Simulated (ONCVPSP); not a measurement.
# Pseudopotential generation for Te: ONCV, PBE

Task: generate the file, and judge it by its errors in other configurations, its logarithmic derivatives, its ghosts and its cutoff.

The numbers are computed with ONCVPSP 4.0.1.1 (patched build) (PBE, scalar-relativistic, spin-unpolarised reference atom).

## (1) Settings

Typed settings, in words:

| Quantity | Value |
| --- | --- |
| element | tellurium (Te, Z = 52) |
| type | optimised norm-conserving Vanderbilt (ONCV) |
| frozen core | [Kr] 4d10 |
| valence charge | 6 |
| reference configuration | 5s1.75 5p4.25 |
| partial waves | 5s: rc 1.85 bohr, ncon 4, nbas 8, qcut 3.7 1/bohr, 1 projector; 5p: rc 1.85 bohr, ncon 5, nbas 9, qcut 5.2 1/bohr, 2 projectors, debl 3.6 Ha |
| local potential | polynomial inside 1.70 bohr (lpopt 5, dvloc0 0 Ha) |
| core correction | Teter function fitted to the true core (icmod 2), fcfact 0.4 |

An earlier all-electron run gives the scale for the radii.

All-electron outer shells of the reference configuration (PBE, scalar-relativistic, ld1.x):

```tsv
shell	level (eV)	outermost node (bohr)	outermost maximum (bohr)
4p	-114.77	0.38	0.74
4d	-42.00	0.36	0.81
5s	-15.30	0.91	1.80
5p	-6.09	1.00	2.17
```

## (2) The generation run

Te.dat reads:

```
# ATOM AND REFERENCE CONFIGURATION
# atsym  z   nc   nv     iexc    psfile
  Te 52.00    9    2        4      upf
#
#   n    l    f
    1    0    2.00
    2    0    2.00
    2    1    6.00
    3    0    2.00
    3    1    6.00
    3    2   10.00
    4    0    2.00
    4    1    6.00
    4    2   10.00
    5    0    1.75
    5    1    4.25
#
# PSEUDOPOTENTIAL AND OPTIMIZATION
# lmax
    1
#
#   l,   rc,      ep,       ncon, nbas, qcut
    0    1.85    0.00    4    8    3.70
    1    1.85    0.00    5    9    5.20
#
# LOCAL POTENTIAL
# lloc, lpopt,  rc(5),   dvloc0
    4    5    1.70    0.00
#
# VANDERBILT-KLEINMAN-BYLANDER PROJECTORs
# l, nproj, debl
    0    1    3.30
    1    2    3.60
#
# MODEL CORE CHARGE
# icmod, fcfact, rcfact
    2    0.40    0.90
#
# LOG DERIVATIVE ANALYSIS
# epsh1, epsh2, depsh
   -2.00    5.00    0.02
#
# OUTPUT GRID
# rlmax, drl
    6.00    0.01
#
# TEST CONFIGURATIONS
# ncnf
    4
# nvcnf
#   n    l    f
    2
    5    0    2.00
    5    1    4.00
#
    2
    5    0    2.00
    5    1    3.00
#
    2
    5    0    2.00
    5    1    2.00
#
    2
    5    0    1.00
    5    1    4.00
#
```

The run is started by

```sh
$ oncvpsp.x < Te.dat > Te.out
```

The output, Te.out (without the consistency checks and plot data):

```text
ONCVPSP  (Optimized Norm-Conservinng Vanderbilt PSeudopotential)
scalar-relativistic version 4.0.1.1, modified

#   n    l    f        energy (Ha)
    1    0    2.00    -1.1623688E+03
    2    0    2.00    -1.7825987E+02
    2    1    6.00    -1.6001932E+02
    3    0    2.00    -3.5485157E+01
    3    1    6.00    -2.9556521E+01
    3    2   10.00    -2.0594852E+01
    4    0    2.00    -6.0543329E+00
    4    1    6.00    -4.2175525E+00
    4    2   10.00    -1.5432844E+00
    5    0    1.75    -5.6229221E-01
    5    1    4.25    -2.2396363E-01

Reference configufation results
  iterations    25
  all-electron total energy (Ha)   -6.79439724D+03

Begin loop to  construct optimized pseudo wave functions
and semi-local pseudopoentials for all angular momenta

Calculating optimized projector #   1

 for l=   0

    Fraction of norm inside rc  0.408875
    Optimizing pswf for qcut=   3.69 a_B^-1,  ecut=   6.81 Ha
    Residual kinetic energy error=  2.31D-03 Ha

    Energy error per electron        Cutoff
         Ha          eV             Ha
         0.01000     0.27211        5.32
         0.00100     0.02721       10.47
         0.00010     0.00272       41.12
         0.00001     0.00027       50.77

   Wellstate for l =  1  n =  7
     eigenvalue =   3.3760
     asymptotic potential =   3.8760
     half-point radius =  3.3333

Calculating optimized projector #   1

 for l=   1

    Fraction of norm inside rc  0.206225
    Optimizing pswf for qcut=   5.21 a_B^-1,  ecut=  13.55 Ha
    Residual kinetic energy error=  9.21D-04 Ha

    Energy error per electron        Cutoff
         Ha          eV             Ha
         0.01000     0.27211        2.32
         0.00100     0.02721       13.09
         0.00010     0.00272       68.09
         0.00001     0.00027       79.30

Calculating optimized projector #   2

 for l=   1

    Fraction of norm inside rc  0.117942
    Optimizing pswf for qcut=   5.21 a_B^-1,  ecut=  13.55 Ha
    Residual kinetic energy error=  3.47D-02 Ha

    Energy error per electron        Cutoff
         Ha          eV             Ha
         0.01000     0.27211       17.35
         0.00100     0.02721       75.99
         0.00010     0.00272       96.73
         0.00001     0.00027      106.43

Construct Vanderbilt / Kleinmman-Bylander projectors

B matrix Hermiticity error, ll=   1
   1   2   -2.4785E-04

  Orthonormal projector coefficients -8.2133E+00  2.7952E+00

Model core correction analysis
  based on d2Exc/dn_idn_j

d2excae - all-electron derivatives

   -2.472981D-02   -1.984600D-02
   -1.984576D-02   -2.086455D-02

d2excps - pseudofunction derivatives with no core correction

   -3.386536D-02   -2.377077D-02
   -2.377296D-02   -2.231126D-02

rms 2nd derivative error    5.393931E-03

amplitude prefactor, scale prefactor
   13.5617    1.1297

d2excps - pseudofunction derivatives with core correction

   -2.532516D-02   -2.020821D-02
   -2.020832D-02   -2.113055D-02

rms 2nd derivative error    4.146791E-04

Pseudoatom total energy   -8.080551

Diagnostic tests using Vanderbilt-Kleinman-Bylander pseudopotentials
  1 or more projectors used as specified by nproj input data

   l    rcore       rmatch      e in        delta e   norm test  slope test

   0   1.8503737   1.9065550  -0.5622922  -0.0000034   1.0000000   1.0000289

   1   1.8503737   1.9065550  -0.2239636   0.0000019   1.0000748   1.0000609
run_diag: lschvkbbe ERROR   2   3   1  60  3.37603637E+00  2.98843273E+00
   1   1.8503737   1.9065550   3.3760364  -0.3876036   0.6702207   0.3136730

 Testing for bound ghosts
   n   l    E NL Schr. Eq   E Basis Diag.   E Cutoff

       0                       -0.856828     54.56  WARNING - GHOST(-)
   1   0       -0.562296       -0.560539     54.56

       1                       -2.474758    114.69  WARNING - GHOST(-)
   2   1       -0.223962       -0.210642    114.69

 Testing for highly-localized positive-energy ghosts
       l    <radius>/rc     E Basis Diag.   E Cutoff

Test configuration 0

   n   l     f        eae           eps        diff
   1   0  2.0000-1162.36882400
   2   0  2.0000 -178.25986959
   2   1  6.0000 -160.01931673
   3   0  2.0000  -35.48515671
   3   1  6.0000  -29.55652146
   3   2 10.0000  -20.59485228
   4   0  2.0000   -6.05433294
   4   1  6.0000   -4.21755248
   4   2 10.0000   -1.54328440
   5   0  1.7500   -0.56229221   -0.56229556   -3.35D-06
   5   1  4.2500   -0.22396363   -0.22396173    1.91D-06

    Total energies and differences
      AE_ref= -6.79439724D+03  AE_tst= -6.79439724D+03  dif=  0.00D+00
      PS_ref= -8.08055083D+00  PS_tst= -8.08055083D+00  dif= -1.78D-15
      PSP excitation error=  1.78D-15

Test configuration 1

   n   l     f        eae           eps        diff
   1   0  2.0000-1162.35542702
   2   0  2.0000 -178.24669001
   2   1  6.0000 -160.00617970
   3   0  2.0000  -35.47180848
   3   1  6.0000  -29.54318162
   3   2 10.0000  -20.58152409
   4   0  2.0000   -6.04114043
   4   1  6.0000   -4.20445660
   4   2 10.0000   -1.53071796
   5   0  2.0000   -0.55523108   -0.55490678    3.24D-04
   5   1  4.0000   -0.21877984   -0.21867440    1.05D-04

    Total energies and differences
      AE_ref= -6.79439724D+03  AE_tst= -6.79448158D+03  dif= -8.43D-02
      PS_ref= -8.08055083D+00  PS_tst= -8.16487300D+00  dif= -8.43D-02
      PSP excitation error= -1.91D-05

Test configuration 2

   n   l     f        eae           eps        diff
   1   0  2.0000-1162.69189848
   2   0  2.0000 -178.58157394
   2   1  6.0000 -160.34125294
   3   0  2.0000  -35.80595409
   3   1  6.0000  -29.87734254
   3   2 10.0000  -20.91568308
   4   0  2.0000   -6.37386034
   4   1  6.0000   -4.53702394
   4   2 10.0000   -1.86233163
   5   0  2.0000   -0.86152193   -0.86206147   -5.40D-04
   5   1  3.0000   -0.50283714   -0.50300877   -1.72D-04

    Total energies and differences
      AE_ref= -6.79439724D+03  AE_tst= -6.79412405D+03  dif=  2.73D-01
      PS_ref= -8.08055083D+00  PS_tst= -7.80726361D+00  dif=  2.73D-01
      PSP excitation error= -9.72D-05

Test configuration 3

psatom: WARNING lschvkbb convergence error n,l,iter=   1   0  24
ea(ii),et,emin,emax -8.051785E-01 -8.180466E-01 -8.180466E-01 -8.180466E-01
run_config: WARNING for fully non-local PS atom, stg. 1
 WARNING no output for configuration 4

Test configuration 4

psatom: WARNING lschvkbb convergence error n,l,iter=   1   0  25
ea(ii),et,emin,emax -6.978344E-01 -7.053517E-01 -7.053517E-01 -7.053517E-01
run_config: WARNING for fully non-local PS atom, stg. 1
 WARNING no output for configuration 5
```

It took 2.2 s on 1 thread of Intel Xeon 6975P-C, shared host.

All-electron and pseudo partial waves u(r) = r·R(r), from the program's wave files:

```tsv
r (bohr)	5s AE	5s PS	5p AE	5p PS
0.093	-0.1624	0.0031	-0.0866	0.0017
0.185	0.1849	0.0081	0.1617	0.0077
0.278	0.2295	0.0172	0.1695	0.0194
0.370	-0.0057	0.0329	0.0041	0.0366
0.463	-0.2542	0.0580	-0.1741	0.0582
0.555	-0.3851	0.0935	-0.2835	0.0819
0.648	-0.3885	0.1400	-0.3129	0.1081
0.740	-0.2961	0.1949	-0.2759	0.1382
0.833	-0.1473	0.2571	-0.1944	0.1746
0.925	0.0212	0.3235	-0.0900	0.2157
1.018	0.1901	0.3941	0.0242	0.2597
1.110	0.3421	0.4662	0.1358	0.3031
1.203	0.4737	0.5394	0.2410	0.3470
1.295	0.5797	0.6093	0.3344	0.3924
1.388	0.6628	0.6731	0.4163	0.4420
1.480	0.7230	0.7255	0.4849	0.4935
1.573	0.7643	0.7645	0.5421	0.5439
1.665	0.7885	0.7884	0.5875	0.5876
1.758	0.7988	0.7988	0.6231	0.6231
1.850	0.7975	0.7975	0.6492	0.6491
1.943	0.7868	0.7868	0.6674	0.6673
2.035	0.7688	0.7688	0.6783	0.6783
2.128	0.7448	0.7448	0.6832	0.6831
2.220	0.7169	0.7169	0.6827	0.6827
2.313	0.6856	0.6856	0.6778	0.6777
2.405	0.6526	0.6526	0.6692	0.6691
```

Densities times 4π (e/bohr³); a dash where the program caps the true core:

```tsv
r (bohr)	pseudo valence	true core	model core
0.093	0.0035	–	12.51
0.278	0.02727	–	11.73
0.463	0.09459	–	10.32
0.648	0.2	–	8.492
0.833	0.3534	–	6.524
1.018	0.5388	–	4.662
1.203	0.7054	7.117	3.081
1.388	0.8426	2.949	1.869
1.573	0.9216	1.226	1.03
1.758	0.8952	0.5184	0.5078
1.943	0.7883	0.2234	0.2185
2.128	0.6523	0.09792	0.07875
2.313	0.5186	0.04355	0.02195
```

## (3) The configuration tests of the same run

2 tests gave no usable energy difference (5s2 5p2; 5s1 5p4).

Energies count from the reference configuration 5s1.75 5p4.25; the error is all-electron less pseudo.

| valence configuration | charge | ΔE all-electron (eV) | error AE − PS (meV) |
| --- | --- | --- | --- |
| 5s2 5p4 | 0 | -2.295 | -0.5 |
| 5s2 5p3 | +1 | 7.434 | -2.6 |

## (4) Scattering by logarithmic derivatives

Taken from the files of the generation run. The phase is arctan(r·R′/R) of the radial function R, unwrapped, with energies in Ha. A pole is an energy at which the radial function vanishes at the test radius. The pseudo phase is shifted by a multiple of π to meet the all-electron one at the reference energy. Levels narrower than the energy grid can be missing from the poles. The last column is the largest difference on the grid between −0.5 and +0.5 Ha.

| channel | radius (bohr) | reference (Ha) | poles AE | poles PS | window around the reference with phases within 0.05 rad (Ha) | largest difference near zero (rad) |
| --- | --- | --- | --- | --- | --- | --- |
| s | 1.87 | -0.56 | 1.81 | -0.85, 1.79 | -0.8 to 3.4 | 0.005 |
| p | 1.87 | -0.22 | 2.88 | 2.88 | the whole range | 0.001 |

Phases (rad) along the scan:

```tsv
E (Ha)	s AE	s PS	p AE	p PS
-1.98	0.915	4.020	1.129	1.170
-1.62	0.673	3.760	1.037	1.058
-1.26	0.219	3.283	0.891	0.903
-0.90	-0.426	2.572	0.636	0.643
-0.54	-0.905	-0.905	0.177	0.179
-0.18	-1.163	-1.159	-0.434	-0.434
0.18	-1.308	-1.303	-0.884	-0.884
0.54	-1.400	-1.395	-1.134	-1.133
0.90	-1.464	-1.460	-1.278	-1.277
1.26	-1.512	-1.510	-1.370	-1.369
1.62	-1.552	-1.552	-1.435	-1.434
1.98	-1.587	-1.590	-1.483	-1.483
2.34	-1.619	-1.627	-1.522	-1.522
2.70	-1.651	-1.667	-1.555	-1.555
3.06	-1.685	-1.714	-1.585	-1.585
3.42	-1.724	-1.777	-1.614	-1.614
3.78	-1.772	-1.875	-1.643	-1.643
4.14	-1.836	-2.067	-1.674	-1.673
4.50	-1.932	-2.581	-1.709	-1.708
4.86	-2.096	-3.658	-1.752	-1.750
```

## (5) Plane-wave cutoff and ghosts

Read off the output, the cutoffs (Ha) at which the residual kinetic energy of the hardest occupied pseudo-wave falls to 1 and 0.1 mHa per electron: 13 Ha and 68 Ha.

The program's own ghost test: GHOST(-) flagged for s at -23.3 eV, p at -67.3 eV; no localised positive-energy state flagged.

Cutoff (Ha) at which the first wave of each channel reaches a given error (Ha per electron):

```tsv
error	s	p
1.0e-02	5.3	2.3
3.2e-03	6.6	5.6
1.0e-03	10.5	13.1
3.2e-04	22.8	43.8
1.0e-04	41.1	68.1
3.2e-05	46.8	74.5
1.0e-05	50.8	79.3
```

## (6) Summary of results

| quantity | value |
| --- | --- |
| cutoffs for 1 and 0.1 mHa per electron, occupied waves | 13 Ha and 68 Ha |
| bound ghosts | s at -23.32 eV, p at -67.34 eV |
| GHOST(+) flags | none at low energy |
| largest test error (AE − PS) | -2.6 meV, for 5s2 5p3 (2 tests unsolved) |
| largest phase difference near zero energy, channels read | 0.005 rad |
| rms error of d²Exc/dn², without and with the model core | 5.39 and 0.41 mHa |

**Reading.** A bound ghost (s, p) makes it unfit for use: electrons can fall into a state that the atom doesn't have. By total energies transferability is very good where solved: the largest error is 2.6 meV on 7.4 eV, for 5s2 5p3. Atomic tests can pass in spite of a ghost, since they solve only for the levels asked. Of the tests 2 gave no usable energy difference, which is a warning in itself. It counts as soft on the atom, with 13 Ha needed at the looser tolerance. The tighter tolerance needs 68 Ha, and converged work needs a cutoff nearer that. At the looser tolerance the 5p wave is the slowest; 5s needs 10 Ha. Near zero energy the phases of the channels with partial waves agree within 0.005 rad. The pseudo curves have a pole with no partner nearby in the atom's: s at -0.85 Ha. These are tests on the free atom; a crystal test is still owed.
